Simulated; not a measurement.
# RbBi2: a trial structure relaxed

Aim: relax RbBi2 from this start, MoSi2 (C11b) type (I4/mmm, No. 139), and see where it ends.

Method: DFT PBE, scalar-relativistic, plane waves, PAW.

1 further run of the same task is left out (it didn't finish).

### 1 The system as given

It takes space group I4/mmm (No. 139, tetragonal). Conventional cell: a = 4.460 Å, b = 4.460 Å, c = 10.941 Å, α = 90.00°, β = 90.00°, γ = 90.00°. Rb (site symmetry 4/mmm) has 10 Bi at 3.63 to 3.67 Å as nearest neighbours. Bi (site symmetry 4mm) has 5 Bi at 3.61 to 3.66 Å and 5 Rb at 3.63 to 3.67 Å as nearest neighbours.

Structure file:

```
CELL_PARAMETERS angstrom
-2.23001 2.23001 5.47048
2.23001 -2.23001 5.47048
2.23001 2.23001 -5.47048
ATOMIC_POSITIONS crystal
Rb 0.00000 0.00000 0.00000
Bi 0.66500 0.66500 0.00000
Bi 0.33500 0.33500 0.00000
```

### 2 Quick check of gap, pressure and forces

Contents of input.yaml:

```yaml
crystal:
  lattice:
    - [-2.2300055562, 2.2300055562, 5.4704823799]
    - [2.2300055562, -2.2300055562, 5.4704823799]
    - [2.2300055562, 2.2300055562, -5.4704823799]
  atoms:
    - { symbol: Rb, position: [0.0, 0.0, 0.0] }
    - { symbol: Bi, position: [0.665, 0.665, 0.0] }
    - { symbol: Bi, position: [0.335, 0.335, 0.0] }
basis:
  ecutwfc: 420
kpoints:
  mp_grid: { grid: [6, 6, 6] }
hamiltonian:
  xc: pbe
scf:
  occupations: { method: gaussian, width: 0.1 }
  lower_state_search: "off"
output:
  forces: true
  stress: true
  eigenvalues: true
```

Command:

```sh
> dft run input.yaml --threads 1 --pin off --max-ram 2560MiB --backend cpu --events-out ev --progress --plain --runs-dir out
```

Log, shortened:

```text
[...]
SCF converged after 7 iterations
Free energy (F): -28060.081588 eV
[...]
E sigma→0 (E₀):  -28060.076420 eV
Entropy (-TS):   -0.010336 eV (-3.445 meV/atom)
Fermi energy:    8.370476 eV
[...]
--- Forces (eV/Å), atoms counted from 1 ---
  atom   1  Rb     0.00000000     0.00000000     0.00000000
  atom   2  Bi     0.00000000     0.00000000     1.04537618
  atom   3  Bi     0.00000000     0.00000000    -1.04537618
[...]
--- Stress (GPa, compression-positive) ---
        1.282259      -0.000000       0.000000
       -0.000000       1.282259      -0.000000
        0.000000       0.000000      -0.106880
  P = ⅓ Tr σ = 0.8192 GPa (8.192 kbar)
--- Band table (eV; the first three rows and the last of 30) ---
  k-point 0: bands = ["-18.8212", "-14.2981", "-14.2904", "-14.2871", "-14.2830", "-14.2830", "-14.2647", "-14.2598", "-14.2598", "-14.2511", "-14.2302", "-3.2281", "-3.1004", "-2.9600", "-2.9600", "-0.8215", "5.5627", "7.4524", "7.4524", "9.4558", "9.8751", "9.8751", "11.2564", "12.2263"]
[...]
```

Wall time 4.4 s (1 thread of Arm Neoverse V1, shared host); peak memory 0.36 GiB.

From the probe: pressure 0.8 GPa, largest force 1.05 eV/Å, gap on this mesh none (metal). With stress or forces this large, a rough relaxation on a coarse mesh goes ahead of the careful one.

### 3 Rough relaxation on the coarse mesh

Changes to input.yaml since step 2:

```diff
@@ -22 +22,6 @@
   eigenvalues: true
+relax:
+  adjacent_minimum: "off"
+  f_tol: 0.04
+  max_steps: 70
+  cell: { stress_tol: 0.4 }
```

Command:

```sh
> dft run input.yaml --threads 1 --pin off --max-ram 2560MiB --backend cpu --events-out ev --progress --plain --runs-dir out
```

Log:

```text
Warning: RAYON_NUM_THREADS=1 ignored (pool sized by the plan → 1); use --threads N
basis.fft_grid_basis auto: the FFT boxes are laid along the combinations [[1, 0, 1], [0, 1, 1], [0, 0, 1]] of the cell's own vectors, 4.460, 4.460 and 6.314 Å long. The dense box has 30×30×45 points. Along the cell's own vectors, as sized, it would have 45×45×45, 2.25 times as many. Of the 16 symmetry operations that the crystal satisfies within crystal.symmetry.tolerance (time reversal apart; of a slab, those that keep its plane) the dense box along the cell's own vectors carries 16, and the one as laid loses 12 of those. basis.fft_grid_basis: typed keeps the cell's own vectors: state it where this run's energies or levels are differenced outside the engine with another run's, or held beside a run that keeps those vectors.
Engine: dft, aarch64-unknown-linux-gnu
Pseudopotentials: kind: paw
Pseudopotential: Rb, paw, valence charge 9, recommended cutoff 420 eV (normal), Rb.paw
Pseudopotential: Bi, paw, valence charge 15, recommended cutoff 420 eV (normal), Bi.paw
Functional definition: PBE
  parameter kappa = 0.804
  parameter beta = 0.06672455060314922
  exchange = pbe_x(kappa = kappa, mu = beta*pi^2/3)
  correlation = pbe_c(beta = beta)
Crystal: 3 atoms, lattice volume = 108.817 Å³
Basis set: ecut = 420 eV, 2131 PW (Γ), FFT grids on a1+a3, a2+a3, a3, exchange–correlation on 60×60×90 points (8 copies of the dense FFT grid, shifted against one another)
Bands: 24, of which v1, the nominal top of the filled ones, is band 20 counted from 1 (19 counted from 0)
Symmetry: 16 space group operations
Space group: I4/mmm (ITA 139), of the structure as read, at distance tolerance 4.8e-5 Å
k-points: 30 of 216
Non-local potential: Rb, projectors of the file, l = 0: 3, l = 1: 2, l = 2: 2
Non-local potential: Bi, projectors of the file, l = 0: 2, l = 1: 2, l = 2: 2, l = 3: 2
PAW form: soft (Blöchl's): semilocal exchange-correlation on the pseudo side does not see the compensation charge
PAW one-centre angular grid: Rb, 110 points (default); XC on 64 Gauss nodes
PAW one-centre angular grid: Bi, 590 points (default); XC on 64 Gauss nodes
Initial density: superposition of atomic densities (neutral atoms: chi_scale 0, normalization atom), corrected by the library's trained network
Initial wavefunctions: pseudopotential atomic-orbital guess
Functional: x = pbe(κ = 0.804, μ = 0.2195149727645171), c = pbe(β = 0.06672455060314922)
SCF iter   1: F=—  HF=-28060.082894 eV  |F-HF|=—  |Δ(HF+E_count)|=         —  Δρ=1.52e-3  dr2=6.91e-3  ethr=1.77e-3  ⟨swp⟩=7.4  Hψ=3560  notcnv=0
preconditioner: auto → Kerker (q_TF=auto, 2.299 Å⁻¹)  [metal: Δε(μ)=0.081 eV  Ē_g=9.805 eV  σ=0.100 eV  W_gap=0.43  n_scr=24 (ndim 8)  ℏωp=14.7 eV  f_vac=0.000  D(μ)=2.07/eV (n_scr^D=10)]
SCF iter   2: F=—  HF=-28060.081784 eV  |F-HF|=—  |Δ(HF+E_count)|=   1.11e-3  Δρ=9.46e-4  dr2=2.85e-3  ethr=1.77e-5  ⟨swp⟩=2.0  Hψ=1487  notcnv=0
SCF iter   3: F=—  HF=-28060.081786 eV  |F-HF|=—  |Δ(HF+E_count)|=   2.76e-6  Δρ=4.84e-4  dr2=7.57e-4  ethr=7.32e-6  ⟨swp⟩=2.3  Hψ=944  notcnv=0
SCF iter   4: F=—  HF=-28060.081622 eV  |F-HF|=—  |Δ(HF+E_count)|=   1.64e-4  Δρ=2.69e-4  dr2=1.21e-4  ethr=1.94e-6  ⟨swp⟩=2.0  Hψ=818  notcnv=0
SCF iter   5: F=—  HF=-28060.081596 eV  |F-HF|=—  |Δ(HF+E_count)|=   2.55e-5  Δρ=6.71e-5  dr2=5.32e-6  ethr=3.10e-7  ⟨swp⟩=2.0  Hψ=1273  notcnv=0
SCF iter   6: F=—  HF=-28060.081588 eV  |F-HF|=—  |Δ(HF+E_count)|=   8.70e-6  Δρ=1.93e-5  dr2=5.45e-7  ethr=1.36e-8  ⟨swp⟩=3.0  Hψ=1326  notcnv=0
SCF iter   7: F=-28060.081588 eV  HF=-28060.081588 eV  |F-HF|=6.03e-9  |Δ(HF+E_count)|=   2.48e-8  Δρ=4.65e-6  dr2=3.68e-8  ethr=2.56e-10  ⟨swp⟩=7.6  Hψ=3731  notcnv=0
SCF 1 converged in 7 iterations: F = -28060.081588 eV  dr2 = 3.68e-8
relax step   1: F+E_penalty+E_count = -28060.08158766 eV  Δ(F+E_penalty+E_count) = +0.000e0 eV  max|allowed force component| = 1.045e0 eV/Å  Δτ_max = 0.0000 Å  P = +0.819 GPa  Ω = 108.817 Å³  (7 SCF iters, dr2 threshold 1.00e-7 eV, accepted)
Crystal: 3 atoms, lattice volume = 110.961 Å³
Basis set: ecut = 420 eV, 2163 PW (Γ), FFT grids on a1+a3, a2+a3, a3, exchange–correlation on 60×60×90 points (8 copies of the dense FFT grid, shifted against one another)
Initial density: handed on by an earlier stage of this run
Initial wavefunctions: those handed on with the density
iter 1 solved again at ethr=1.22e-4 eV; its pass at ethr=3.10e-3 eV (dr2=4.76e-2 eV) is discarded
SCF iter   1: F=—  HF=-28060.442908 eV  |F-HF|=—  |Δ(HF+E_count)|=         —  Δρ=6.50e-3  dr2=4.81e-2  ethr=1.22e-4  ⟨swp⟩=1.3  Hψ=4723  notcnv=0
preconditioner: auto → Kerker (q_TF=auto, 2.292 Å⁻¹)  [metal: Δε(μ)=0.011 eV  Ē_g=9.877 eV  σ=0.100 eV  W_gap=0.06  n_scr=30 (ndim 8)  ℏωp=14.5 eV  f_vac=0.000  D(μ)=2.47/eV (n_scr^D=14)]
SCF iter   2: F=—  HF=-28060.435660 eV  |F-HF|=—  |Δ(HF+E_count)|=   7.25e-3  Δρ=3.82e-3  dr2=1.75e-2  ethr=1.22e-4  ⟨swp⟩=1.0  Hψ=720  notcnv=0
SCF iter   3: F=—  HF=-28060.433016 eV  |F-HF|=—  |Δ(HF+E_count)|=   2.64e-3  Δρ=7.50e-4  dr2=1.70e-3  ethr=4.49e-5  ⟨swp⟩=2.9  Hψ=1290  notcnv=0
SCF iter   4: F=—  HF=-28060.433062 eV  |F-HF|=—  |Δ(HF+E_count)|=   4.61e-5  Δρ=2.97e-4  dr2=3.76e-4  ethr=4.36e-6  ⟨swp⟩=2.3  Hψ=1015  notcnv=0
SCF iter   5: F=—  HF=-28060.433062 eV  |F-HF|=—  |Δ(HF+E_count)|=   2.53e-7  Δρ=8.07e-5  dr2=2.02e-5  ethr=9.64e-7  ⟨swp⟩=3.0  Hψ=1312  notcnv=0
SCF iter   6: F=—  HF=-28060.433088 eV  |F-HF|=—  |Δ(HF+E_count)|=   2.63e-5  Δρ=2.48e-5  dr2=1.59e-6  ethr=5.18e-8  ⟨swp⟩=2.0  Hψ=842  notcnv=0
SCF iter   7: F=-28060.433088 eV  HF=-28060.433088 eV  |F-HF|=3.31e-9  |Δ(HF+E_count)|=   9.80e-8  Δρ=7.62e-6  dr2=1.06e-7  ethr=7.69e-10  ⟨swp⟩=7.5  Hψ=3641  notcnv=0
SCF 2 converged in 7 iterations: F = -28060.433088 eV  dr2 = 1.06e-7
relax step   2: F+E_penalty+E_count = -28060.43308797 eV  Δ(F+E_penalty+E_count) = -3.515e-1 eV  max|allowed force component| = 6.619e-1 eV/Å  Δτ_max = 0.1952 Å  P = +0.780 GPa  Ω = 110.961 Å³  energy of the carried Pulay correction = -2.463e-4 eV  (7 SCF iters, dr2 threshold 3.00e-7 eV, accepted)
Crystal: 3 atoms, lattice volume = 111.973 Å³
Basis set: ecut = 420 eV, 2187 PW (Γ), FFT grids on a1+a3, a2+a3, a3, exchange–correlation on 60×60×90 points (8 copies of the dense FFT grid, shifted against one another)
iter 1 solved again at ethr=2.32e-4 eV; its pass at ethr=3.10e-3 eV (dr2=9.04e-2 eV) is discarded
SCF iter   1: F=—  HF=-28060.730076 eV  |F-HF|=—  |Δ(HF+E_count)|=         —  Δρ=7.06e-3  dr2=9.08e-2  ethr=2.32e-4  ⟨swp⟩=1.0  Hψ=4872  notcnv=0
preconditioner: auto → Kerker (q_TF=auto, 2.288 Å⁻¹)  [metal: Δε(μ)=0.040 eV  Ē_g=10.044 eV  σ=0.100 eV  W_gap=0.22  n_scr=32 (ndim 8)  ℏωp=14.5 eV  f_vac=0.010  D(μ)=1.85/eV (n_scr^D=10)]
SCF iter   2: F=—  HF=-28060.711480 eV  |F-HF|=—  |Δ(HF+E_count)|=   1.86e-2  Δρ=4.05e-3  dr2=3.19e-2  ethr=2.32e-4  ⟨swp⟩=1.2  Hψ=729  notcnv=0
SCF iter   3: F=—  HF=-28060.701417 eV  |F-HF|=—  |Δ(HF+E_count)|=   1.01e-2  Δρ=6.30e-4  dr2=1.27e-3  ethr=8.19e-5  ⟨swp⟩=3.0  Hψ=1255  notcnv=0
SCF iter   4: F=—  HF=-28060.701198 eV  |F-HF|=—  |Δ(HF+E_count)|=   2.19e-4  Δρ=2.68e-4  dr2=1.34e-4  ethr=3.26e-6  ⟨swp⟩=2.6  Hψ=1124  notcnv=0
SCF iter   5: F=—  HF=-28060.701166 eV  |F-HF|=—  |Δ(HF+E_count)|=   3.23e-5  Δρ=6.99e-5  dr2=1.17e-5  ethr=3.43e-7  ⟨swp⟩=2.4  Hψ=1002  notcnv=0
SCF iter   6: F=—  HF=-28060.701166 eV  |F-HF|=—  |Δ(HF+E_count)|=   4.91e-8  Δρ=1.99e-5  dr2=1.17e-6  ethr=3.00e-8  ⟨swp⟩=2.4  Hψ=1034  notcnv=0
SCF iter   7: F=-28060.701166 eV  HF=-28060.701166 eV  |F-HF|=4.88e-8  |Δ(HF+E_count)|=   1.53e-7  Δρ=6.77e-6  dr2=9.61e-8  ethr=7.69e-10  ⟨swp⟩=7.3  Hψ=3652  notcnv=0
SCF 3 converged in 7 iterations: F = -28060.701166 eV  dr2 = 9.61e-8
relax step   3: F+E_penalty+E_count = -28060.70116584 eV  Δ(F+E_penalty+E_count) = -2.681e-1 eV  max|allowed force component| = 1.913e-1 eV/Å  Δτ_max = 0.1966 Å  P = +1.785 GPa  Ω = 111.973 Å³  energy of the carried Pulay correction = -3.609e-4 eV  (7 SCF iters, dr2 threshold 3.00e-7 eV, accepted)
[... from here on, the SCF cycles and remarks between the steps are left out ...]
relax step   4: F+E_penalty+E_count = -28060.90676952 eV  Δ(F+E_penalty+E_count) = -2.056e-1 eV  max|allowed force component| = 3.895e-1 eV/Å  Δτ_max = 0.0646 Å  P = +1.571 GPa  Ω = 114.257 Å³  energy of the carried Pulay correction = -6.158e-4 eV  (6 SCF iters, dr2 threshold 3.00e-7 eV, accepted)
relax step   5: F+E_penalty+E_count = -28061.07594244 eV  Δ(F+E_penalty+E_count) = -1.692e-1 eV  max|allowed force component| = 1.907e-1 eV/Å  Δτ_max = 0.0191 Å  P = +0.498 GPa  Ω = 117.146 Å³  energy of the carried Pulay correction = -9.309e-4 eV  (6 SCF iters, dr2 threshold 3.00e-7 eV, accepted)
relax step   6: F+E_penalty+E_count = -28061.15808715 eV  Δ(F+E_penalty+E_count) = -8.214e-2 eV  max|allowed force component| = 1.137e-1 eV/Å  Δτ_max = 0.0209 Å  P = +0.096 GPa  Ω = 117.860 Å³  energy of the carried Pulay correction = -1.008e-3 eV  (5 SCF iters, dr2 threshold 3.00e-7 eV, accepted)
relax step   7: F+E_penalty+E_count = -28061.16152294 eV  Δ(F+E_penalty+E_count) = -3.436e-3 eV  max|allowed force component| = 1.644e-1 eV/Å  Δτ_max = 0.0332 Å  P = +0.346 GPa  Ω = 118.357 Å³  energy of the carried Pulay correction = -1.061e-3 eV  (5 SCF iters, dr2 threshold 3.00e-7 eV, accepted)
relax step   8: F+E_penalty+E_count = -28061.16582412 eV  Δ(F+E_penalty+E_count) = -4.301e-3 eV  max|allowed force component| = 1.064e-3 eV/Å  Δτ_max = 0.0161 Å  P = +0.044 GPa  Ω = 118.788 Å³  energy of the carried Pulay correction = -1.106e-3 eV  (5 SCF iters, dr2 threshold 3.00e-7 eV, accepted)
relax step   9: F+E_penalty+E_count = -28061.18584964 eV  Δ(F+E_penalty+E_count) = -2.003e-2 eV  max|allowed force component| = 3.139e-3 eV/Å  Δτ_max = 0.0000 Å  P = +0.348 GPa  Ω = 118.788 Å³  stress off target by 8.78e-1 GPa  SCF on the basis re-selected at this cell (its energy is not comparable with the rows above)  (6 SCF iters)
relax step  10: F+E_penalty+E_count = -28061.19207018 eV  Δ(F+E_penalty+E_count) = -6.221e-3 eV  max|allowed force component| = 1.174e-2 eV/Å  Δτ_max = 0.0046 Å  P = +0.176 GPa  Ω = 120.134 Å³  energy of the carried Pulay correction = -1.419e-4 eV  (4 SCF iters, dr2 threshold 3.00e-7 eV, accepted)
iter 1 solved again at ethr=2.06e-7 eV; its pass at ethr=3.10e-3 eV (dr2=8.04e-5 eV) is discarded
SCF iter   1: F=—  HF=-28061.191919 eV  |F-HF|=—  |Δ(HF+E_count)|=         —  Δρ=9.32e-5  dr2=5.80e-7  ethr=2.06e-7  ⟨swp⟩=3.5  Hψ=5787  notcnv=0
preconditioner: auto → LDOS  [insulator: Δε(μ)=0.113 eV  Ē_g=10.097 eV  σ=0.100 eV  W_gap=0.57  n_scr=24 (ndim 8)  ℏωp=14.0 eV  f_vac=0.019  D(μ)=0.78/eV (n_scr^D=2)  ε∞_Penn≈2.9  β→1.0]
SCF iter   2: F=—  HF=-28061.192210 eV  |F-HF|=—  |Δ(HF+E_count)|=   2.91e-4  Δρ=5.25e-6  dr2=5.71e-8  ethr=1.49e-9  ⟨swp⟩=2.1  Hψ=1316  notcnv=0
SCF iter   3: F=—  HF=-28061.192210 eV  |F-HF|=—  |Δ(HF+E_count)|=   7.03e-9  Δρ=3.51e-6  dr2=1.71e-8  ethr=1.46e-10  ⟨swp⟩=2.0  Hψ=1276  notcnv=0
SCF iter   4: F=-28061.192210 eV  HF=-28061.192210 eV  |F-HF|=1.89e-10  |Δ(HF+E_count)|=   5.98e-9  Δρ=6.43e-7  dr2=7.65e-10  ethr=4.92e-12  ⟨swp⟩=5.4  Hψ=3878  notcnv=0
SCF 11 converged in 4 iterations: F = -28061.192210 eV  dr2 = 7.65e-10
relax step  11: F+E_penalty+E_count = -28061.19221006 eV  Δ(F+E_penalty+E_count) = -1.399e-4 eV  max|allowed force component| = 1.161e-2 eV/Å  Δτ_max = 0.0000 Å  P = +0.175 GPa  Ω = 120.134 Å³  stress off target by 3.46e-1 GPa  SCF on the basis re-selected at this cell (its energy is not comparable with the rows above)  (4 SCF iters)
basis re-selected at this cell: Δ(F+E_penalty+E_count) = -1.399e-4 eV, ΔP = -0.001 GPa vs the last step (what re-selecting the basis moved, of the pressure what is left beyond the Pulay correction that the steps carried, after the strain that the cell walked since its last selection, with what the two solves' SCF thresholds leave and, on support functions, any second-order correction that the steps lacked; it is no measure of the basis error at this ecutwfc). This SCF's stress stands 3.46e-1 GPa from its target on what of the cell is left free (relax.cell.stress_tol is 4.00e-1 GPa) and its largest allowed force component is 1.16e-2 eV/Å (relax.f_tol is 4.00e-2 eV/Å): within both
SCF converged after 4 iterations
Free energy (F): -28061.192210 eV
Harris-Foulkes:  -28061.192210 eV  (|F-HF|=1.89e-10)
Internal energy: -28061.188290 eV  (E = F + TS)
E sigma→0 (E₀):  -28061.190250 eV
Entropy (-TS):   -0.003920 eV (-1.307 meV/atom)
Fermi energy:    7.602602 eV
--- Per-component energies (eV) ---
  E_band       = -339.764276
  E_kinetic    = 797.549624
  E_local      = -4230.333659  (includes V_loc(G=0)·N_el)
  E_nonlocal   = 1291.435177
  E_hartree    = 1417.957985
  E_xc         = -432.421289
  E_vxc        = -424.600713  (∫ρ·V_xc dr)
  E_paw        = -23944.896084  (= ΣΔE_a)
  E_vpaw       = -609.729827  (= ΣTr[D̂ρ^β])
  E_aug_tail   = -0.000871  (compensation charges beyond the density's cutoff)
  E_ewald      = -2960.479173
  E_smearing   = -0.003920  (= −TS)
  E_closure    = 0.000000  (closes the sum)
  Σ components = -28061.192210   (vs F -28061.192210, Δ=0.00e0)
--- Forces (eV/Å), atoms counted from 1 ---
  atom   1  Rb    -0.00000000     0.00000000     0.00000000
  atom   2  Bi     0.00000000     0.00000000     0.01161394
  atom   3  Bi    -0.00000000     0.00000000    -0.01161394
  max |Σ_I F_I| component: 1.04e-17 eV/Å
--- Stress (GPa, compression-positive) ---
        0.090262      -0.000000       0.000000
       -0.000000       0.090262       0.000000
        0.000000      -0.000000       0.345825
  P = ⅓ Tr σ = 0.1755 GPa (1.755 kbar)
--- Band table (eV; the first three rows and the last of 30) ---
  k-point 0: bands = ["-20.3523", "-15.2207", "-15.1558", "-15.0013", "-15.0013", "-14.9880", "-14.9518", "-14.9518", "-14.9518", "-14.9512", "-14.9011", "-4.7809", "-4.4675", "-4.3824", "-4.3824", "-0.9954", "5.9376", "5.9376", "6.1283", "6.2561", "10.5279", "10.8607", "11.0142", "11.0142"]
  k-point 1: bands = ["-20.3459", "-15.2032", "-15.1303", "-15.0548", "-15.0066", "-15.0014", "-14.9935", "-14.9472", "-14.9384", "-14.9021", "-14.8891", "-4.5690", "-4.4400", "-4.4378", "-4.2485", "-1.4611", "5.0667", "5.2941", "6.3265", "8.2134", "8.5761", "9.8926", "11.2157", "12.2689"]
  k-point 2: bands = ["-20.3332", "-15.1446", "-15.0934", "-15.0762", "-15.0329", "-15.0089", "-15.0043", "-14.9490", "-14.9425", "-14.9050", "-14.8987", "-4.5806", "-4.5464", "-4.4016", "-3.2815", "-2.1896", "3.9025", "4.8732", "5.9655", "6.9271", "9.2294", "10.4403", "10.4586", "12.1360"]
  k-point 29: bands = ["-20.3522", "-15.2206", "-15.1558", "-15.0014", "-15.0014", "-14.9880", "-14.9521", "-14.9517", "-14.9517", "-14.9510", "-14.9011", "-5.0860", "-4.3838", "-4.3838", "-4.0595", "-1.0996", "5.2799", "5.9910", "5.9910", "7.6609", "9.6286", "10.4175", "10.8317", "10.8317"]
--- Relaxed structure (9 steps of the walk, 9 accepted, 2 SCFs on fresh bases) ---
  F+E_penalty+E_count = -28061.19221006 eV   max|allowed force component| = 1.161e-2 eV/Å   (the final SCF, on the basis selected at the relaxed cell)
  cell:  # Å, volume = 120.1344 Å³
    - [-2.131037828946616, 2.1310378289466163, 6.61340505523577]
    - [2.131037828946616, -2.1310378289466163, 6.61340505523577]
    - [2.131037828946616, 2.1310378289466163, -6.61340505523577]
  atoms:
    - { symbol: Rb, position: [3.64672045138695e-18, 3.64672045138695e-18, 6.139965956726078e-35] }
    - { symbol: Bi, position: [0.7050383334120432, 0.7050383334120432, -4.437176025156379e-35] }
    - { symbol: Bi, position: [0.2949616665879568, 0.2949616665879568, -2.3500156988292712e-35] }
```

It took 57 s on 1 thread of Arm Neoverse V1, shared host; peak memory 0.4 GiB.

The steps of the relaxation:

| step | energy from step 1 (eV/cell) | largest force component (eV/Å) | pressure (GPa) | volume (Å³) |
| --- | --- | --- | --- | --- |
| 1 | 0.0000 | 1.0454 | 0.82 | 108.82 |
| 2 | -0.3515 | 0.6619 | 0.78 | 110.96 |
| 3 | -0.6196 | 0.1913 | 1.78 | 111.97 |
| 4 | -0.8252 | 0.3895 | 1.57 | 114.26 |
| 5 | -0.9944 | 0.1907 | 0.50 | 117.15 |
| 6 | -1.0765 | 0.1137 | 0.10 | 117.86 |
| 7 | -1.0799 | 0.1644 | 0.35 | 118.36 |
| 8 | -1.0842 | 0.0011 | 0.04 | 118.79 |
| 9 | -1.1043 | 0.0031 | 0.35 | 118.79 |
| 10 | -1.1105 | 0.0117 | 0.18 | 120.13 |
| 11 | -1.1106 | 0.0116 | 0.18 | 120.13 |

Step 1 is the start. Steps 9, 11 each repeat the geometry before them on a plane-wave basis chosen anew, so the energy can jump there without any move.

Lengths and angles in the start's conventional setting:

|  | before | after | change |
| --- | --- | --- | --- |
| a (Å) | 4.460 | 4.262 | -4.4 % |
| b (Å) | 4.460 | 4.262 | -4.4 % |
| c (Å) | 10.941 | 13.227 | +20.9 % |
| volume (Å³/atom) | 36.27 | 40.04 | +10.4 % |
| shortest distance (Å) | 3.611 | 3.240 | -10.3 % |
| space group (0.01 Å) | I4/mmm | I4/mmm | same |

The run keeps the 16 symmetry operations of the start, so it could not have lowered the symmetry.

(Part 1 of 2 ends here.)
